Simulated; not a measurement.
# Li3Si2N: what a guessed cell relaxes into, part 2 of 4

Aim: relax a trial structure of Li3Si2N and see where it ends.

DFT PBE, scalar-relativistic, plane waves, PAW.

**5. Coarse relaxation, continued**

The end of the coarse run is made exact in the group found at a tolerance of 0.06 Å and reduced to its primitive cell.

Contents of input.yaml:

```yaml
crystal:
  lattice:
    - [8.5405998288, 0.0, 0.0]
    - [-4.2702999144, 7.3963764153, 0.0]
    - [0.0, 0.0, 2.3096270373]
  atoms:
    - { symbol: Li, position: [0.5, 0.0, 0.0] }
    - { symbol: Li, position: [0.0, 0.5, 0.0] }
    - { symbol: Li, position: [0.5, 0.5, 0.0] }
    - { symbol: Si, position: [0.3333333333, 0.6666666667, 0.0] }
    - { symbol: Si, position: [0.6666666667, 0.3333333333, 0.0] }
    - { symbol: "N", position: [0.0, 0.0, 0.0] }
basis:
  ecutwfc: 420
kpoints:
  mp_grid: { grid: [3, 3, 8] }
hamiltonian:
  xc: pbe
scf:
  occupations: { method: gaussian, width: 0.1 }
  lower_state_search: "off"
output:
  forces: true
  stress: true
  eigenvalues: true
relax:
  adjacent_minimum: "off"
  f_tol: 0.04
  max_steps: 70
  cell: { stress_tol: 0.4 }
```

Launch:

```bash
dft run input.yaml --threads 1 --pin off --max-ram 2560MiB --backend cpu --events-out ev --progress --plain --runs-dir out
```

Log, cut to the lines that bear on the results:

```text
Warning: RAYON_NUM_THREADS=1 ignored (pool sized by the plan → 1); use --threads N
[...]
Pseudopotentials: kind: paw
Pseudopotential: Li, paw, valence charge 3, recommended cutoff 420 eV (normal), Li.paw
Pseudopotential: Si, paw, valence charge 4, recommended cutoff 420 eV (normal), Si.paw
Pseudopotential: N, paw, valence charge 5, recommended cutoff 420 eV (normal), N.paw
Functional definition: PBE
[...]
Crystal: 6 atoms, lattice volume = 145.898 Å³
[...]
  cell:  # Å, volume = 145.8980 Å³
    - [8.540599828801254, 0.0, 0.0]
    - [-4.270299914400627, 7.3963764152989135, 0.0]
    - [0.0, 0.0, 2.3096270373]
  atoms:
    - { symbol: Li, position: [0.49999999999999994, 0.0, 0.0] }
    - { symbol: Li, position: [-2.7755575615628914e-17, 0.4999999999999999, 0.0] }
    - { symbol: Li, position: [0.4999999999999999, 0.4999999999999999, 0.0] }
    - { symbol: Si, position: [0.3333333333333332, 0.6666666666666665, 0.0] }
    - { symbol: Si, position: [0.6666666666666666, 0.3333333333333332, 0.0] }
    - { symbol: N, position: [0.0, 0.0, 0.0] }
```

Wall time 2.1 s (1 thread of AMD EPYC 9R45 (Zen 5), shared host); peak memory 0.45 GiB.

Relaxation path:

```
step  energy from step 1 (eV/cell)  largest force component (eV/Å)  pressure (GPa)  volume (Å³)
   1                        0.0000                          0.0000           -0.17       145.90
   2                        0.0000                          0.0000           -0.17       145.90
```

Step 1 is the start. Step 2 repeats the geometry before it on a plane-wave basis chosen anew for that cell, so its energy need not be comparable with the rows above.

|  | before | after | change |
| --- | --- | --- | --- |
| a (Å) | 8.541 | 8.541 | 0.0 % |
| b (Å) | 8.541 | 8.541 | 0.0 % |
| c (Å) | 2.310 | 2.310 | 0.0 % |
| volume (Å³/atom) | 24.32 | 24.32 | 0.0 % |
| shortest distance (Å) | 2.310 | 2.310 | 0.0 % |
| space group (0.01 Å) | P6/mmm | P6/mmm | same |

Forces and stress were held to the start's 24 operations: a distortion of lower symmetry was not tested.

**6. Spin check on a coarse mesh**

input.yaml: that of step 5 with these lines changed.

```diff
@@ -11,3 +11,3 @@
     - { symbol: Si, position: [0.6666666667, 0.3333333333, 0.0] }
-    - { symbol: "N", position: [0.0, 0.0, 0.0] }
+    - { symbol: "N", position: [0.0, 0.0, 0.0], spin: 1.0 }
 basis:
@@ -25,6 +25,4 @@
   eigenvalues: true
-relax:
-  adjacent_minimum: "off"
-  f_tol: 0.04
-  max_steps: 70
-  cell: { stress_tol: 0.4 }
+  populations: true
+magnetization:
+  spin_polarized: true
```

Launch:

```bash
dft run input.yaml --threads 1 --pin off --max-ram 2560MiB --backend cpu --events-out ev --progress --plain --runs-dir out
```

Log, cut to the lines that bear on the results:

```text
[...]
SCF converged after 29 iterations
Magnetization: 1.9927 μB (11.9964 up, 10.0036 down)
Absolute magnetization: 2.0271 μB (∫|ρ↑−ρ↓|, with the PAW one-centre terms)
Spin contamination: 0.0872 ħ² per cell (⟨S²⟩ above its minimum at these occupations)
[...]
--- Löwdin populations: 6 sites ---
  site symbol       q [e]    m [muB]
     0     Li      2.3364    -0.0044
     1     Li      2.3364    -0.0044
     2     Li      2.3364    -0.0044
     3     Si      4.7159     0.0145
     4     Si      4.7159     0.0145
     5      N      5.2238     1.9886
  spilling = 0.015241 (of n_electrons = 22.000000)
```

Run time: 4.2 s. Hardware: 1 thread of AMD EPYC 9R45 (Zen 5), shared host; peak memory 0.48 GiB.

Per atom:

```csv
atom,moment in the atom's sphere (μB),Löwdin electrons
Li1,0.00,2.34
Li2,0.00,2.34
Li3,0.00,2.34
Si4,0.01,4.72
Si5,0.01,4.72
N6,1.62,5.22
```

The Löwdin counts miss 0.34 of the 22 electrons, which the atomic orbitals do not span, so they are no charges.

The same cell is solved with trial moments on N. The largest site moment that stays is 1.62 μB and the cell's total 1.99 μB. The workflow keeps spin only above 0.25 μB on a site, so spin is kept from here on.

**7. Final relaxation**

The end of the coarse run is made exact in the group found at a tolerance of 0.06 Å and reduced to its primitive cell.

input.yaml: that of step 6 with these lines changed.

```diff
@@ -11,3 +11,3 @@
     - { symbol: Si, position: [0.6666666667, 0.3333333333, 0.0] }
-    - { symbol: "N", position: [0.0, 0.0, 0.0], spin: 1.0 }
+    - { symbol: "N", position: [0.0, 0.0, 0.0], spin: 1.78 }
 basis:
@@ -15,3 +15,3 @@
 kpoints:
-  mp_grid: { grid: [3, 3, 8] }
+  mp_grid: { grid: [6, 6, 16] }
 hamiltonian:
@@ -20,3 +20,2 @@
   occupations: { method: gaussian, width: 0.1 }
-  lower_state_search: "off"
 output:
@@ -28 +27,6 @@
   spin_polarized: true
+relax:
+  adjacent_minimum: "off"
+  f_tol: 0.01
+  max_steps: 80
+  cell: { stress_tol: 0.05 }
```

Launch:

```bash
dft run input.yaml --threads 1 --pin off --max-ram 2560MiB --backend cpu --events-out ev --progress --plain --runs-dir out
```

Log:

```text
Warning: RAYON_NUM_THREADS=1 ignored (pool sized by the plan → 1); use --threads N
[... 10 set-up lines as earlier in the session ...]
Crystal: 6 atoms, lattice volume = 145.898 Å³
Basis set: ecut = 420 eV, 2821 PW (Γ), exchange–correlation on 120×120×32 points (8 copies of the dense FFT grid, shifted against one another)
Bands: 18, of which v1, the nominal top of the filled ones, is band 11 counted from 1 (10 counted from 0)
[... 1 set-up line as earlier in the session ...]
Space group: P6/mmm (ITA 191), of the structure as read, at distance tolerance 5.3e-5 Å
Magnetic group: BNS 191.233 (UNI 1463), of the structure as read, at distance tolerance 5.3e-5 Å
k-points: 63 of 576
[... 7 set-up lines as earlier in the session ...]
Starting moments: Σ|m| = 1.78 μB on 1 of 6 sites
[... 2 set-up lines as earlier in the session ...]
SCF iter   1: F=—  HF=-2280.087451 eV  |F-HF|=—  |Δ(HF+E_count)|=         —  Δρ=1.11e-1 (↑1.11e-1 ↓4.42e-2)  dr2=1.50e2  dr2_m=1.78e0  M=0.019 μB ∫|m|=0.057 μB  β_m=0.30  ethr=3.10e-3  ⟨swp⟩=7.7  Hψ=15458  notcnv=0
preconditioner: auto → Kerker (q_TF=auto, 1.990 Å⁻¹)  [metal: Δε(μ)=0.020 eV  Ē_g=6.887 eV  σ=0.100 eV  W_gap=0.11  n_scr=18 (ndim 8)  ℏωp=11.6 eV  f_vac=0.000  D(μ)=2.42/eV (n_scr^D=18)]
spin=Collinear: Kerker preconditioning applied to the charge; magnetization (m = ρ↑ − ρ↓) channel mixes plain (no charge-response kernel on spin).
SCF iter   2: F=—  HF=-2264.510369 eV  |F-HF|=—  |Δ(HF+E_count)|=    1.56e1  Δρ=2.59e-2 (↑1.95e-2 ↓2.59e-2)  dr2=1.92e1  dr2_m=1.60e-1  M=1.575 μB ∫|m|=1.575 μB  β_m=1.00  ethr=3.10e-3  ⟨swp⟩=3.9  Hψ=6699  notcnv=0  defer=192
SCF iter   3: F=—  HF=-2263.779509 eV  |F-HF|=—  |Δ(HF+E_count)|=   7.31e-1  Δρ=3.48e-2 (↑3.48e-2 ↓1.85e-2)  dr2=4.48e0  dr2_m=9.76e-2  M=1.644 μB ∫|m|=1.662 μB  β_m=1.00  ethr=3.10e-3  ⟨swp⟩=3.0  Hψ=5136  notcnv=0  defer=215
SCF iter   4: F=—  HF=-2279.620981 eV  |F-HF|=—  |Δ(HF+E_count)|=    1.58e1  Δρ=1.28e-1 (↑1.28e-1 ↓5.30e-2)  dr2=1.44e2  dr2_m=2.11e0  M=0.057 μB ∫|m|=0.108 μB  β_m=0.30  ethr=3.10e-3  ⟨swp⟩=4.5  Hψ=7430  notcnv=0  defer=201
SCF iter   5: F=—  HF=-2262.630139 eV  |F-HF|=—  |Δ(HF+E_count)|=    1.70e1  Δρ=1.66e-2 (↑1.66e-2 ↓1.41e-2)  dr2=1.72e0  dr2_m=1.78e-2  M=1.294 μB ∫|m|=1.322 μB  β_m=1.00  ethr=3.10e-3  ⟨swp⟩=3.1  Hψ=6670  notcnv=0  defer=177
SCF iter   6: F=—  HF=-2263.339786 eV  |F-HF|=—  |Δ(HF+E_count)|=   7.10e-1  Δρ=2.55e-2 (↑2.55e-2 ↓2.28e-2)  dr2=7.88e0  dr2_m=6.27e-3  M=1.159 μB ∫|m|=1.209 μB  β_m=0.30  ethr=3.10e-3  ⟨swp⟩=2.6  Hψ=4983  notcnv=0  defer=160
SCF iter   7: F=—  HF=-2262.721236 eV  |F-HF|=—  |Δ(HF+E_count)|=   6.19e-1  Δρ=1.67e-2 (↑4.89e-3 ↓1.67e-2)  dr2=1.28e0  dr2_m=9.66e-2  M=1.719 μB ∫|m|=1.735 μB  β_m=1.00  ethr=3.10e-3  ⟨swp⟩=2.3  Hψ=4964  notcnv=0  defer=167
SCF iter   8: F=—  HF=-2262.752885 eV  |F-HF|=—  |Δ(HF+E_count)|=   3.16e-2  Δρ=5.28e-3 (↑5.28e-3 ↓4.34e-3)  dr2=1.95e-2  dr2_m=2.42e-2  M=1.831 μB ∫|m|=1.866 μB  β_m=1.00  ethr=3.10e-3  ⟨swp⟩=2.0  Hψ=3762  notcnv=0  defer=175
SCF iter   9: F=—  HF=-2262.789039 eV  |F-HF|=—  |Δ(HF+E_count)|=   3.62e-2  Δρ=5.92e-3 (↑2.41e-3 ↓5.92e-3)  dr2=2.37e-1  dr2_m=9.12e-3  M=1.980 μB ∫|m|=1.999 μB  β_m=0.30  ethr=8.84e-5  ⟨swp⟩=1.6  Hψ=3237  notcnv=0  defer=216
Mixer restart at iter 9: flushing history
spin-set hold released at iteration 9 (site moments contracting): the magnetisation degrees of freedom join the quasi-Newton model from the next iteration; the mixer history was flushed
SCF iter  10: F=—  HF=-2262.792839 eV  |F-HF|=—  |Δ(HF+E_count)|=   3.80e-3  Δρ=1.90e-3 (↑1.90e-3 ↓1.45e-3)  dr2=2.09e-2  dr2_m=5.96e-4  M=1.867 μB ∫|m|=1.903 μB  β_m=0.37  ethr=8.84e-5  ⟨swp⟩=2.0  Hψ=3059  notcnv=0  defer=216
SCF iter  11: F=—  HF=-2262.803046 eV  |F-HF|=—  |Δ(HF+E_count)|=   1.02e-2  Δρ=1.08e-3 (↑1.08e-3 ↓9.50e-4)  dr2=1.43e-2  dr2_m=2.16e-4  M=1.866 μB ∫|m|=1.902 μB  β_m=0.53  ethr=8.84e-5  ⟨swp⟩=1.4  Hψ=2826  notcnv=0  defer=214
SCF iter  12: F=—  HF=-2262.807856 eV  |F-HF|=—  |Δ(HF+E_count)|=   4.81e-3  Δρ=3.39e-4 (↑3.24e-4 ↓3.39e-4)  dr2=2.24e-3  dr2_m=3.36e-5  M=1.846 μB ∫|m|=1.885 μB  β_m=0.76  ethr=6.52e-5  ⟨swp⟩=2.0  Hψ=2362  notcnv=0  defer=215
SCF iter  13: F=—  HF=-2262.808853 eV  |F-HF|=—  |Δ(HF+E_count)|=   9.97e-4  Δρ=2.63e-4 (↑8.63e-5 ↓2.63e-4)  dr2=3.71e-4  dr2_m=2.46e-5  M=1.825 μB ∫|m|=1.867 μB  β_m=0.88  ethr=1.02e-5  ⟨swp⟩=2.1  Hψ=2650  notcnv=0  defer=215
SCF iter  14: F=—  HF=-2262.808908 eV  |F-HF|=—  |Δ(HF+E_count)|=   5.48e-5  Δρ=2.78e-5 (↑2.78e-5 ↓2.35e-5)  dr2=6.60e-6  dr2_m=9.65e-8  M=1.831 μB ∫|m|=1.871 μB  β_m=0.94  ethr=1.69e-6  ⟨swp⟩=1.3  Hψ=2370  notcnv=0  defer=215
SCF iter  15: F=—  HF=-2262.808888 eV  |F-HF|=—  |Δ(HF+E_count)|=   2.04e-5  Δρ=4.21e-5 (↑1.25e-5 ↓4.21e-5)  dr2=1.56e-5  dr2_m=5.26e-7  M=1.832 μB ∫|m|=1.872 μB  β_m=0.94  ethr=3.00e-8  ⟨swp⟩=2.0  Hψ=3114  notcnv=0  defer=215
SCF iter  16: F=—  HF=-2262.808888 eV  |F-HF|=—  |Δ(HF+E_count)|=   4.48e-7  Δρ=4.49e-6 (↑4.49e-6 ↓3.63e-6)  dr2=1.49e-7  dr2_m=8.22e-9  M=1.831 μB ∫|m|=1.871 μB  β_m=0.97  ethr=3.00e-8  ⟨swp⟩=1.5  Hψ=2270  notcnv=0  defer=215
SCF iter  17: F=—  HF=-2262.808888 eV  |F-HF|=—  |Δ(HF+E_count)|=   1.36e-7  Δρ=3.81e-6 (↑1.03e-6 ↓3.81e-6)  dr2=1.18e-7  dr2_m=3.80e-9  M=1.831 μB ∫|m|=1.871 μB  β_m=0.99  ethr=4.55e-10  ⟨swp⟩=9.8  Hψ=11810  notcnv=0
iter 18 did not close the SCF: its close was put off until two iterations running show no level that it waits for move by more than its bar (scf_convergence_deferred on its scf_iter line)
SCF iter  18: F=-2262.808888 eV  HF=-2262.808888 eV  |F-HF|=3.67e-9  |Δ(HF+E_count)|=   1.55e-8  Δρ=9.04e-7 (↑5.00e-7 ↓9.04e-7)  dr2=6.55e-9  dr2_m=1.01e-10  M=1.831 μB ∫|m|=1.871 μB  β_m=0.94  ethr=4.55e-10  ⟨swp⟩=3.2  Hψ=5630  notcnv=0
SCF iter  19: F=-2262.808888 eV  HF=-2262.808888 eV  |F-HF|=1.83e-10  |Δ(HF+E_count)|=   1.10e-9  Δρ=1.08e-7 (↑1.08e-7 ↓9.23e-8)  dr2=8.45e-11  dr2_m=1.43e-12  M=1.831 μB ∫|m|=1.871 μB  ethr=2.98e-11  ⟨swp⟩=1.1  Hψ=5198  notcnv=0
SCF 1 converged in 19 iterations: F = -2262.808888 eV  dr2 = 8.45e-11
relax step   1: F+E_penalty+E_count = -2262.80888843 eV  Δ(F+E_penalty+E_count) = +0.000e0 eV  max|allowed force component| = 2.043e-17 eV/Å  Δτ_max = 0.0000 Å  P = +1.346 GPa  Ω = 145.898 Å³  (19 SCF iters, dr2 threshold 1.00e-7 eV, accepted)
[... from here on, the SCF cycles and remarks between the steps are left out ...]
relax step   2: F+E_penalty+E_count = -2262.85205638 eV  Δ(F+E_penalty+E_count) = -4.317e-2 eV  max|allowed force component| = 1.850e-17 eV/Å  Δτ_max = 0.0000 Å  P = +0.856 GPa  Ω = 148.832 Å³  energy of the carried Pulay correction = -1.277e-3 eV  (8 SCF iters, dr2 threshold 6.00e-7 eV, accepted)
relax step   3: F+E_penalty+E_count = -2262.91018660 eV  Δ(F+E_penalty+E_count) = -5.813e-2 eV  max|allowed force component| = 2.891e-19 eV/Å  Δτ_max = 0.0000 Å  P = +0.632 GPa  Ω = 154.157 Å³  energy of the carried Pulay correction = -3.530e-3 eV  (13 SCF iters, dr2 threshold 6.00e-7 eV, accepted)
relax step   4: F+E_penalty+E_count = -2262.88681745 eV  Δ(F+E_penalty+E_count) = +2.337e-2 eV  max|allowed force component| = 2.602e-18 eV/Å  Δτ_max = 0.0000 Å  P = -0.626 GPa  Ω = 161.514 Å³  energy of the carried Pulay correction = -6.525e-3 eV  (11 SCF iters, dr2 threshold 6.00e-7 eV, rejected (line search))
relax step   5: F+E_penalty+E_count = -2262.92602986 eV  Δ(F+E_penalty+E_count) = -1.584e-2 eV  max|allowed force component| = 1.089e-17 eV/Å  Δτ_max = 0.0000 Å  P = -0.113 GPa  Ω = 158.311 Å³  energy of the carried Pulay correction = -5.234e-3 eV  (14 SCF iters, accepted)
relax step   6: F+E_penalty+E_count = -2262.92667298 eV  Δ(F+E_penalty+E_count) = -6.431e-4 eV  max|allowed force component| = 1.320e-17 eV/Å  Δτ_max = 0.0000 Å  P = +0.010 GPa  Ω = 157.537 Å³  energy of the carried Pulay correction = -4.921e-3 eV  (7 SCF iters, dr2 threshold 1.59e-7 eV, accepted)
relax step   7: F+E_penalty+E_count = -2262.93540819 eV  Δ(F+E_penalty+E_count) = -8.735e-3 eV  max|allowed force component| = 1.156e-17 eV/Å  Δτ_max = 0.0000 Å  P = +0.083 GPa  Ω = 157.537 Å³  stress off target by 1.41e-1 GPa  SCF on the basis re-selected at this cell (its energy is not comparable with the rows above)  (9 SCF iters)
relax step   8: F+E_penalty+E_count = -2262.93533483 eV  Δ(F+E_penalty+E_count) = +7.335e-5 eV  max|allowed force component| = 5.590e-18 eV/Å  Δτ_max = 0.0000 Å  P = +0.000 GPa  Ω = 158.124 Å³  energy of the carried Pulay correction = -2.326e-4 eV  (7 SCF iters, dr2 threshold 4.99e-8 eV, accepted)
relax step   9: F+E_penalty+E_count = -2262.93557531 eV  Δ(F+E_penalty+E_count) = -2.405e-4 eV  max|allowed force component| = 7.228e-18 eV/Å  Δτ_max = 0.0000 Å  P = +0.001 GPa  Ω = 158.124 Å³  stress off target by 2.07e-3 GPa  SCF on the basis re-selected at this cell (its energy is not comparable with the rows above)  (6 SCF iters)
basis re-selected at this cell: Δ(F+E_penalty+E_count) = -2.405e-4 eV, ΔP = +0.001 GPa vs the last step (what re-selecting the basis moved, of the pressure what is left beyond the Pulay correction that the steps carried, after the strain that the cell walked since its last selection, with what the two solves' SCF thresholds leave and, on support functions, any second-order correction that the steps lacked; it is no measure of the basis error at this ecutwfc). This SCF's stress stands 2.07e-3 GPa from its target on what of the cell is left free (relax.cell.stress_tol is 5.00e-2 GPa) and its largest allowed force component is 7.23e-18 eV/Å (relax.f_tol is 1.00e-2 eV/Å): within both
SCF converged after 6 iterations
Magnetization: 2.1757 μB (12.0878 up, 9.9122 down)
Absolute magnetization: 2.1911 μB (∫|ρ↑−ρ↓|, with the PAW one-centre terms)
Spin contamination: 0.0444 ħ² per cell (⟨S²⟩ above its minimum at these occupations)
Per-site moments (μB) at R_I (Å): [(0.0002864584383680179, 1.0133630431783947), (0.0002864584383679886, 1.0133630431783947), (0.0002864584383677434, 1.0133630431783947), (0.004226912506918077, 1.0133630431783947), (0.0042269125069180884, 1.0133630431783947), (1.8119220757699352, 1.0133630431783947)]
Free energy (F): -2262.935575 eV
Harris-Foulkes:  -2262.935575 eV  (|F-HF|=2.32e-11)
Internal energy: -2262.921851 eV  (E = F + TS)
E sigma→0 (E₀):  -2262.928713 eV
Entropy (-TS):   -0.013724 eV (-2.287 meV/atom)
Fermi energy:    0.880347 eV
--- Per-component energies (eV) ---
  E_band       = -333.029381
  E_kinetic    = 260.158280
  E_local      = -899.152859  (includes V_loc(G=0)·N_el)
  E_nonlocal   = 1.419914
  E_hartree    = 283.462457
  E_xc         = -196.252191
  E_vxc        = -202.311519  (∫ρ·V_xc dr)
  E_paw        = -1213.833945  (= ΣΔE_a)
  E_vpaw       = -60.068244  (= ΣTr[D̂ρ^β])
  E_aug_tail   = 0.000120  (compensation charges beyond the density's cutoff)
  E_ewald      = -498.723627
  E_smearing   = -0.013724  (= −TS)
  E_closure    = -0.000000  (closes the sum)
  Σ components = -2262.935575   (vs F -2262.935575, Δ=0.00e0)
--- Forces (eV/Å), atoms counted from 1 ---
  atom   1  Li    -0.00000000     0.00000000     0.00000000
  atom   2  Li    -0.00000000    -0.00000000     0.00000000
  atom   3  Li    -0.00000000     0.00000000     0.00000000
  atom   4  Si     0.00000000     0.00000000     0.00000000
  atom   5  Si     0.00000000    -0.00000000    -0.00000000
  atom   6  N     -0.00000000    -0.00000000     0.00000000
  max |Σ_I F_I| component: 1.73e-18 eV/Å
--- Stress (GPa, compression-positive) ---
        0.000374       0.000000       0.000000
        0.000000       0.000374       0.000000
        0.000000       0.000000       0.002068
  P = ⅓ Tr σ = 0.0009 GPa (0.009 kbar)
--- Band table (eV; the first three rows and the last of 126) ---
  k-point 0 ↑: bands = ["-45.9966", "-45.9964", "-45.9964", "-13.6400", "-8.1807", "-8.1550", "-2.3415", "-2.3415", "-1.7907", "-1.7907", "-1.4627", "-1.4627", "1.9233", "2.3907", "3.1031", "3.1031", "5.1957", "5.1957"]
  k-point 1 ↑: bands = ["-45.9944", "-45.9942", "-45.9942", "-13.5932", "-8.0893", "-8.0619", "-2.2972", "-2.2972", "-1.7113", "-1.7113", "-1.3786", "-1.3786", "1.7107", "2.4713", "3.1930", "3.1930", "5.2475", "5.2475"]
  k-point 2 ↑: bands = ["-45.9883", "-45.9881", "-45.9881", "-13.4562", "-7.8153", "-7.7830", "-2.1705", "-2.1705", "-1.4738", "-1.4738", "-1.1248", "-1.1248", "1.1462", "2.6867", "3.4621", "3.4621", "5.3935", "5.3935"]
  k-point 62 ↓: bands = ["-45.9400", "-45.9400", "-45.9400", "-8.6517", "-2.4523", "-2.4523", "-2.3511", "-2.3511", "-1.1763", "2.6786", "2.6786", "2.7144", "3.0464", "3.1082", "3.1386", "3.1386", "3.5092", "3.5092"]
--- Relaxed structure (7 steps of the walk, 6 accepted, 2 SCFs on fresh bases) ---
  F+E_penalty+E_count = -2262.93557531 eV   max|allowed force component| = 7.228e-18 eV/Å   (the final SCF, on the basis selected at the relaxed cell)
  cell:  # Å, volume = 158.1237 Å³
    - [8.621099667919443, -3.7754252039617033e-34, 0.0]
    - [-4.310549833959722, 7.466091320975826, 0.0]
    - [0.0, 0.0, 2.456637680432472]
  atoms:
    - { symbol: Li, position: [0.49999999999999994, 2.646829074175783e-35, 0.0] }
    - { symbol: Li, position: [2.7755575615628914e-17, 0.5, 0.0] }
    - { symbol: Li, position: [0.5, 0.5, 0.0] }
    - { symbol: Si, position: [0.3333333333333333, 0.6666666666666667, 0.0] }
    - { symbol: Si, position: [0.6666666666666666, 0.3333333333333333, 0.0] }
    - { symbol: N, position: [2.3418111504117058e-35, 4.816731645660628e-35, 0.0] }
--- Löwdin populations: 6 sites ---
  site symbol       q [e]    m [muB]
     0     Li      2.3439    -0.0023
     1     Li      2.3439    -0.0023
     2     Li      2.3439    -0.0023
     3     Si      4.7702     0.0054
     4     Si      4.7702     0.0054
     5      N      5.1723     2.1744
  spilling = 0.011623 (of n_electrons = 22.000000)
```

It took 66 s on 1 thread of AMD EPYC 9R45 (Zen 5), shared host; peak memory 0.68 GiB.

The steps of the relaxation:

```
step  E - E(step 1) (eV/cell)  largest force component (eV/Å)  pressure (GPa)  volume (Å³)
   1                   0.0000                          0.0000            1.35       145.90
   2                  -0.0432                          0.0000            0.86       148.83
   3                  -0.1013                          0.0000            0.63       154.16
   4                  -0.0779                          0.0000           -0.63       161.51
   5                  -0.1171                          0.0000           -0.11       158.31
   6                  -0.1178                          0.0000            0.01       157.54
   7                  -0.1265                          0.0000            0.08       157.54
   8                  -0.1264                          0.0000            0.00       158.12
   9                  -0.1267                          0.0000            0.00       158.12
```

Step 1 is the start. Steps 7, 9 each repeat the geometry before them on a plane-wave basis chosen anew, so the energy can jump there without any move. Step 4 was tried and not accepted.

|  | before | after | change |
| --- | --- | --- | --- |
| a (Å) | 8.541 | 8.621 | +0.9 % |
| b (Å) | 8.541 | 8.621 | +0.9 % |
| c (Å) | 2.310 | 2.457 | +6.4 % |
| volume (Å³/atom) | 24.32 | 26.35 | +8.4 % |
| shortest distance (Å) | 2.310 | 2.457 | +6.4 % |
| space group (0.01 Å) | P6/mmm | P6/mmm | same |

The run keeps the 24 symmetry operations of the start, so it could not have lowered the symmetry.

Per atom:

```csv
atom,moment in the atom's sphere (μB),Löwdin electrons
Li1,0.00,2.34
Li2,0.00,2.34
Li3,0.00,2.34
Si4,0.00,4.77
Si5,0.00,4.77
N6,1.81,5.17
```

The Löwdin counts miss 0.26 of the 22 electrons, which the atomic orbitals do not span, so they are no charges.

(Part 2 of 4 ends here.)
